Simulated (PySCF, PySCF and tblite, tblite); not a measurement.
# C4H10O3Si: telling isomers apart by computed NMR, part 3 of 4

PySCF and tblite. Atoms count from 0. The steps go on from the part before.

## (7) Shieldings, isomer B, conformer 1: PBE0/pcSseg-1

What the job is given:

```
{"job": {"xc": "PBE0", "basis": "pcSseg-1", "kind": "nmr", "pop": false}, "charge": 0, "multiplicity": 1}
C     -2.322389     0.070390    -0.040397
C     -0.844165    -0.201126     0.209698
C     -0.157915    -0.705383    -1.062019
O      1.190690    -1.021650    -0.847267
Si     2.159084     0.031343    -0.058987
O      3.366082    -0.730761     0.679588
O      1.214709     0.821366     1.014356
C     -0.135155     1.056296     0.718326
H     -2.822097    -0.832531    -0.382579
H     -2.806434     0.409002     0.872312
H     -2.443394     0.839713    -0.799868
H     -0.731260    -0.976347     0.975335
H     -0.645699    -1.618479    -1.419485
H     -0.233783     0.058717    -1.846572
H      2.824811     0.943151    -0.970073
H      3.195570    -1.397482     1.340987
H     -0.210938     1.849817    -0.036410
H     -0.606475     1.410283     1.641399
```

Standard output:

```text
coarse grid: 15432 points
cycle   1  E = -672.8480041279  dE =  1.285e+00  |g| = 1.076e+00  |ddm| = 3.777e+00
cycle   2  E = -672.6482376525  dE =  1.998e-01  |g| = 1.514e+00  |ddm| = 1.907e+00
cycle   3  E = -673.0495395833  dE = -4.013e-01  |g| = 9.076e-02  |ddm| = 1.243e+00
cycle   4  E = -673.0509064339  dE = -1.367e-03  |g| = 4.207e-02  |ddm| = 9.762e-02
cycle   5  E = -673.0513277400  dE = -4.213e-04  |g| = 8.454e-03  |ddm| = 4.189e-02
cycle   6  E = -673.0513397136  dE = -1.197e-05  |g| = 3.516e-03  |ddm| = 7.610e-03
cycle   7  E = -673.0513418138  dE = -2.100e-06  |g| = 5.490e-04  |ddm| = 2.517e-03
final grid: 144104 points
cycle   8  E = -673.1299510249  dE = -3.371e-05  |g| = 1.275e-02  |ddm| = 2.726e-02
cycle   9  E = -673.1299210767  dE =  2.995e-05  |g| = 1.810e-02  |ddm| = 2.091e-02
cycle  10  E = -673.1299815870  dE = -6.051e-05  |g| = 1.015e-03  |ddm| = 1.293e-02
cycle  11  E = -673.1299817975  dE = -2.105e-07  |g| = 2.324e-04  |ddm| = 1.038e-03
cycle  12  E = -673.1299818074  dE = -9.877e-09  |g| = 8.724e-05  |ddm| = 2.438e-04
cycle  13  E = -673.1299818086  dE = -1.199e-09  |g| = 2.910e-05  |ddm| = 6.891e-05
cycle  14  E = -673.1299818087  dE = -1.510e-10  |g| = 4.730e-06  |ddm| = 2.386e-05
converged SCF energy = -673.1299818087

GIAO shielding tensors (ppm)
atom      isotropic    diamagn.    paramagn.     s11        s22        s33       span
  0 C      173.464     246.530     -73.066    161.116    167.356    191.920     30.805
  1 C      147.470     252.343    -104.873    137.675    143.368    161.366     23.691
  2 C      113.397     245.102    -131.705     83.765    107.985    148.439     64.674
  3 O      273.371     397.571    -124.200    218.657    294.890    306.567     87.910
  4 Si     407.993     881.423    -473.430    393.988    394.968    435.023     41.035
  5 O      284.118     386.498    -102.381    251.437    272.819    328.097     76.660
  6 O      273.379     397.570    -124.191    218.646    294.946    306.545     87.899
  7 C      113.396     245.092    -131.697     83.761    107.984    148.442     64.682
  8 H       30.844      29.312       1.532     26.273     28.313     37.947     11.674
  9 H       30.845      29.313       1.532     26.274     28.312     37.949     11.675
 10 H       31.323      30.141       1.183     26.994     29.535     37.441     10.447
 11 H       29.781      34.317      -4.536     26.317     29.455     33.572      7.255
 12 H       27.527      30.703      -3.176     22.015     28.494     32.073     10.058
 13 H       27.841      31.906      -4.065     23.315     28.033     32.176      8.861
 14 H       27.530      29.593      -2.062     23.777     24.626     34.189     10.412
 15 H       29.544      32.182      -2.638     21.544     24.104     42.984     21.440
 16 H       27.842      31.905      -4.063     23.314     28.033     32.178      8.864
 17 H       27.527      30.700      -3.173     22.015     28.492     32.073     10.058
```

Wall time 26 s (1 thread of Arm Neoverse V1, shared host); peak memory 0.9 GiB.

In short: HOMO -8.01 eV, LUMO 1.12 eV; dipole 3.02 D.

## (8) Shieldings, isomer B, conformer 2: PBE0/pcSseg-1

What the job is given:

```
{"job": {"xc": "PBE0", "basis": "pcSseg-1", "kind": "nmr", "pop": false}, "charge": 0, "multiplicity": 1}
C      1.594919    -0.381713    -1.290740
C      1.097692     0.158808     0.046368
C      0.265943     1.433274    -0.131730
O     -0.991297     1.233728    -0.718058
Si    -1.722485    -0.220865    -0.787418
O     -3.303933    -0.120525    -0.496659
O     -0.962532    -1.184696     0.284190
C      0.298267    -0.893313     0.822184
H      2.189681     0.371970    -1.802448
H      2.213160    -1.262935    -1.132986
H      0.761870    -0.655238    -1.930967
H      1.965129     0.422742     0.661665
H      0.110264     1.900938     0.849870
H      0.809546     2.143539    -0.766150
H     -1.698700    -0.775308    -2.126041
H     -3.649664     0.214661     0.327572
H      0.861227    -1.833815     0.855624
H      0.152155    -0.544936     1.853628
```

Standard output:

```text
coarse grid: 15432 points
cycle   1  E = -672.8435827000  dE =  1.288e+00  |g| = 1.079e+00  |ddm| = 3.778e+00
cycle   2  E = -672.6403814519  dE =  2.032e-01  |g| = 1.520e+00  |ddm| = 1.883e+00
cycle   3  E = -673.0466396148  dE = -4.063e-01  |g| = 8.484e-02  |ddm| = 1.227e+00
cycle   4  E = -673.0478040232  dE = -1.164e-03  |g| = 3.935e-02  |ddm| = 9.005e-02
cycle   5  E = -673.0481673449  dE = -3.633e-04  |g| = 9.039e-03  |ddm| = 3.914e-02
cycle   6  E = -673.0481823478  dE = -1.500e-05  |g| = 2.674e-03  |ddm| = 7.204e-03
cycle   7  E = -673.0481835180  dE = -1.170e-06  |g| = 6.228e-04  |ddm| = 1.986e-03
final grid: 144104 points
cycle   8  E = -673.1272600935  dE = -3.521e-05  |g| = 1.320e-02  |ddm| = 2.708e-02
cycle   9  E = -673.1272302529  dE =  2.984e-05  |g| = 1.841e-02  |ddm| = 2.048e-02
cycle  10  E = -673.1272930479  dE = -6.279e-05  |g| = 1.077e-03  |ddm| = 1.251e-02
cycle  11  E = -673.1272932845  dE = -2.367e-07  |g| = 2.354e-04  |ddm| = 1.029e-03
cycle  12  E = -673.1272932952  dE = -1.067e-08  |g| = 8.067e-05  |ddm| = 2.417e-04
cycle  13  E = -673.1272932962  dE = -9.645e-10  |g| = 3.113e-05  |ddm| = 6.418e-05
converged SCF energy = -673.1272932962

GIAO shielding tensors (ppm)
atom      isotropic    diamagn.    paramagn.     s11        s22        s33       span
  0 C      167.475     248.485     -81.010    142.205    173.320    186.900     44.695
  1 C      149.536     252.755    -103.219    143.272    146.019    159.318     16.047
  2 C      114.183     242.890    -128.707     91.113    108.688    142.749     51.636
  3 O      288.156     397.827    -109.671    226.409    299.898    338.161    111.752
  4 Si     417.351     880.650    -463.299    394.515    413.475    444.063     49.548
  5 O      273.537     386.624    -113.086    233.759    267.613    319.240     85.481
  6 O      288.195     398.009    -109.814    226.668    299.941    337.977    111.308
  7 C      114.122     242.814    -128.692     91.123    108.643    142.600     51.477
  8 H       30.572      30.088       0.484     26.157     27.921     37.637     11.480
  9 H       30.573      30.169       0.404     26.160     27.925     37.634     11.473
 10 H       30.038      31.377      -1.340     25.673     30.892     33.549      7.876
 11 H       30.370      32.942      -2.572     25.718     28.620     36.771     11.053
 12 H       27.129      30.890      -3.761     22.005     26.747     32.634     10.628
 13 H       27.523      30.141      -2.618     22.676     26.881     33.012     10.336
 14 H       27.485      29.983      -2.498     22.798     26.102     33.554     10.756
 15 H       29.429      31.609      -2.179     21.698     23.568     43.022     21.325
 16 H       27.521      30.372      -2.851     22.677     26.891     32.996     10.319
 17 H       27.128      31.036      -3.909     21.988     26.758     32.637     10.649
```

Wall time 25 s (1 thread of Arm Neoverse V1, shared host); peak memory 0.9 GiB.

Key values: HOMO -8.08 eV, LUMO 1.03 eV; dipole 3.20 D.

## (9) Boltzmann average, isomer B: properties at PBE0/pcSseg-1

What the job is given:

```
{"job": {"study": "conf", "smiles": "C[C@H]1CO[Si@H](O)OC1", "search": {"seed": 4946, "n_embed": 90, "ff_keep": 18, "window": 2.5, "nmax": 6, "temps": [250, 298.15, 350], "t_ref": 298.15, "order": 0.002}, "level": {"nmr": {"xc": "PBE0", "basis": "pcSseg-1"}}, "kind": "conf"}, "charge": 0, "multiplicity": 1}
C     -2.322389     0.070390    -0.040397
C     -0.844165    -0.201126     0.209698
C     -0.157915    -0.705383    -1.062019
O      1.190690    -1.021650    -0.847267
Si     2.159084     0.031343    -0.058987
O      3.366082    -0.730761     0.679588
O      1.214709     0.821366     1.014356
C     -0.135155     1.056296     0.718326
H     -2.822097    -0.832531    -0.382579
H     -2.806434     0.409002     0.872312
H     -2.443394     0.839713    -0.799868
H     -0.731260    -0.976347     0.975335
H     -0.645699    -1.618479    -1.419485
H     -0.233783     0.058717    -1.846572
H      2.824811     0.943151    -0.970073
H      3.195570    -1.397482     1.340987
H     -0.210938     1.849817    -0.036410
H     -0.606475     1.410283     1.641399
```

Standard output:

```text
conformer  sym    E(xTB)   E(DFT)   G(298.15 K)  weight  dipole/D
    1     Cs      0.000    0.000    0.000   0.8345    3.022
    2     Cs      2.062    1.315    0.959   0.1655    3.199

mean shielding (ppm) by class
class atoms           250 K   298.15 K      350 K
  0 C  0             172.73    172.473    172.237
  1 C  1            147.723    147.812    147.893
  2 C  2,7          113.489    113.521    113.551
  3 O  3,6           275.19    275.825    276.408
  4 Si 4            409.141    409.542    409.911
  5 O  5            282.821    282.367    281.949
  6 H  8,9,10        30.929     30.903     30.879
  7 H  11            29.853     29.879     29.902
  8 H  12,17         27.478     27.461     27.445
  9 H  13,16         27.802     27.789     27.776
 10 H  14            27.525     27.523     27.521
 11 H  15             29.53     29.525      29.52
```

The search (ETKDG and KDG, MMFF94s, GFN2-xTB) embedded 90 structures, kept 4 distinct ones after the force field and 2 after xTB; 2 were carried on (window 2.5 kcal/mol at the search's own energies). Energies: PBE0/pcSseg-1 with D3(BJ).

The conformers at 298 K:

```
no.  group  mirror pair  ΔE xTB  ΔE DFT    ΔG  weight (%)  μ (D)  O3–Si4–O5–H15 (°)     A, B, C (GHz)
  1     Cs           no    0.00    0.00  0.00        83.4   3.02                -59  3.85, 1.21, 1.01
  2     Cs           no    2.06    1.31  0.96        16.6   3.20                -60  3.15, 1.40, 1.22
```

Energies in kcal/mol. ΔG holds xTB vibrations and rotation, symmetry numbers and mirror pairs.

Weights (%) by temperature:

```
no.  250 K  298 K  350 K
  1   87.7   83.4   79.5
  2   12.3   16.6   20.5
```

Other ways of weighting, at the same temperature:

| scheme | 1 | 2 | mean μ (D) |
| --- | --- | --- | --- |
| DFT free energy | 83 | 17 | 3.05 |
| DFT energy, symmetry counted | 90 | 10 | 3.04 |
| DFT energy alone | 90 | 10 | 3.04 |
| xTB energy, symmetry counted | 97 | 3 | 3.03 |
| xTB free energy | 95 | 5 | 3.03 |
| lowest conformer only | 100 | 0 | 3.02 |
| equal weights | 50 | 50 | 3.11 |
| conformers found from three starts alone | 100 | 0 | 3.02 |

Shifts against references run at the same level (17O H2O 336.1, 13C TMS 186.9, 1H TMS 31.72, 29Si TMS 349.2 ppm of shielding), by class of atoms, at 298 K:

| atoms | environment | no. 1 | no. 2 | average |
| --- | --- | --- | --- | --- |
| C2, C7 | sp3 CH2 bonded to O | 73.5 | 72.8 | 73.4 |
| C1 | sp3 CH in a ring | 39.5 | 37.4 | 39.1 |
| C0 | methyl carbon | 13.5 | 19.5 | 14.5 |
| H12, H17 | hydrogen on an sp3 CH2 bonded to O | 4.19 | 4.59 | 4.26 |
| H14 | hydrogen on a silicon bonded to 3 O, in a 6-membered ring | 4.19 | 4.23 | 4.19 |
| H13, H16 | hydrogen on an sp3 CH2 bonded to O | 3.88 | 4.20 | 3.93 |
| H15 | hydrogen on an oxygen bonded to Si | 2.17 | 2.29 | 2.19 |
| H11 | hydrogen on an sp3 CH in a ring | 1.94 | 1.35 | 1.84 |
| H8, H9, H10 | hydrogen on a methyl carbon | 0.71 | 1.32 | 0.81 |
| O3, O6 | oxygen bonded to C, Si, in a 6-membered ring | 62.7 | 47.9 | 60.3 |
| O5 | oxygen bonded to Si, H | 52.0 | 62.5 | 53.7 |
| Si4 | silicon bonded to 3 O, H, in a 6-membered ring | -58.8 | -68.2 | -60.4 |

Effective distances for nuclear Overhauser effects, ⟨r⁻⁶⟩^(−1/6) over all pairs of two classes (Å): H12···H13 1.99; H11···H12 2.46; H8···H11 2.61; H8···H13 2.89; H11···H13 2.90; H8···H12 2.95; H14···H15 3.31; H13···H14 3.37.

## (10) Shieldings, isomer A, conformer 1: KT2/def2-SVP

What the job is given:

```
{"job": {"xc": "KT2", "basis": "def2-SVP", "scf": {"aux": "def2-universal-jkfit"}, "kind": "nmr", "pop": false}, "charge": 0, "multiplicity": 1}
C     -2.375919    -0.030109    -0.119841
C     -0.875652    -0.158268    -0.385862
C     -0.218083     1.238162    -0.412579
O      1.179146     1.147486    -0.579746
Si     2.180138    -0.127434    -0.291100
O      3.505306     0.236186     0.513832
O      1.169535    -1.171171     0.483541
C     -0.227597    -1.093095     0.657785
H     -2.851352    -1.011537    -0.141448
H     -2.555409     0.419600     0.858481
H     -2.844908     0.596550    -0.879476
H     -0.722492    -0.612873    -1.374557
H     -0.640472     1.818042    -1.247469
H     -0.440035     1.775677     0.521508
H      2.630018    -0.693821    -1.522255
H      4.185633     0.506990     1.111406
H     -0.449425    -0.732948     1.673551
H     -0.657192    -2.101123     0.552795
```

Standard output:

```text
final grid: 144104 points
cycle   1  E = -681.4930741870  dE =  1.147e+00  |g| = 1.297e+00  |ddm| = 4.371e+00
cycle   2  E = -680.6923646954  dE =  8.007e-01  |g| = 2.357e+00  |ddm| = 4.067e+00
cycle   3  E = -681.8147386078  dE = -1.122e+00  |g| = 1.703e-01  |ddm| = 3.084e+00
cycle   4  E = -681.8202059842  dE = -5.467e-03  |g| = 9.614e-02  |ddm| = 3.046e-01
cycle   5  E = -681.8225634598  dE = -2.357e-03  |g| = 1.795e-02  |ddm| = 1.199e-01
cycle   6  E = -681.8226426694  dE = -7.921e-05  |g| = 6.252e-03  |ddm| = 2.725e-02
cycle   7  E = -681.8226505433  dE = -7.874e-06  |g| = 1.940e-03  |ddm| = 7.574e-03
cycle   8  E = -681.8226512398  dE = -6.965e-07  |g| = 4.715e-04  |ddm| = 2.058e-03
cycle   9  E = -681.8226512874  dE = -4.759e-08  |g| = 1.403e-04  |ddm| = 5.628e-04
cycle  10  E = -681.8226512921  dE = -4.715e-09  |g| = 3.552e-05  |ddm| = 2.043e-04
cycle  11  E = -681.8226512924  dE = -2.942e-10  |g| = 1.404e-05  |ddm| = 6.921e-05
converged SCF energy = -681.8226512924

GIAO shielding tensors (ppm)
atom      isotropic    diamagn.    paramagn.     s11        s22        s33       span
  0 C      180.607     246.722     -66.116    171.859    172.011    197.949     26.089
  1 C      156.379     255.183     -98.805    150.687    150.806    167.642     16.955
  2 C      121.324     247.945    -126.620     93.737    109.279    160.957     67.219
  3 O      265.191     397.521    -132.330    216.005    275.866    303.702     87.697
  4 Si     499.836     882.891    -383.055    485.817    494.298    519.394     33.577
  5 O      294.450     382.139     -87.689    261.998    294.675    326.676     64.677
  6 O      265.158     397.517    -132.359    215.965    275.843    303.666     87.701
  7 C      121.330     247.949    -126.619     93.740    109.286    160.963     67.223
  8 H       30.900      29.145       1.755     26.801     28.622     37.276     10.475
  9 H       31.283      31.075       0.208     27.463     29.552     36.835      9.372
 10 H       30.900      29.105       1.794     26.801     28.622     37.276     10.475
 11 H       29.716      34.798      -5.083     26.809     28.956     33.382      6.574
 12 H       27.156      30.942      -3.785     22.158     28.042     31.268      9.109
 13 H       27.404      33.234      -5.830     22.870     27.675     31.668      8.799
 14 H       27.360      30.950      -3.589     22.731     25.307     34.043     11.312
 15 H       27.802      31.214      -3.412     19.918     20.180     43.308     23.391
 16 H       27.403      33.270      -5.867     22.870     27.673     31.667      8.797
 17 H       27.157      31.009      -3.852     22.158     28.046     31.268      9.110
```

It took 30 s on 1 thread of Arm Neoverse V1, shared host; peak memory 0.67 GiB.

Key values: HOMO -6.05 eV, LUMO 0.49 eV; dipole 1.28 D.

(Continued in part 4 of 4.)
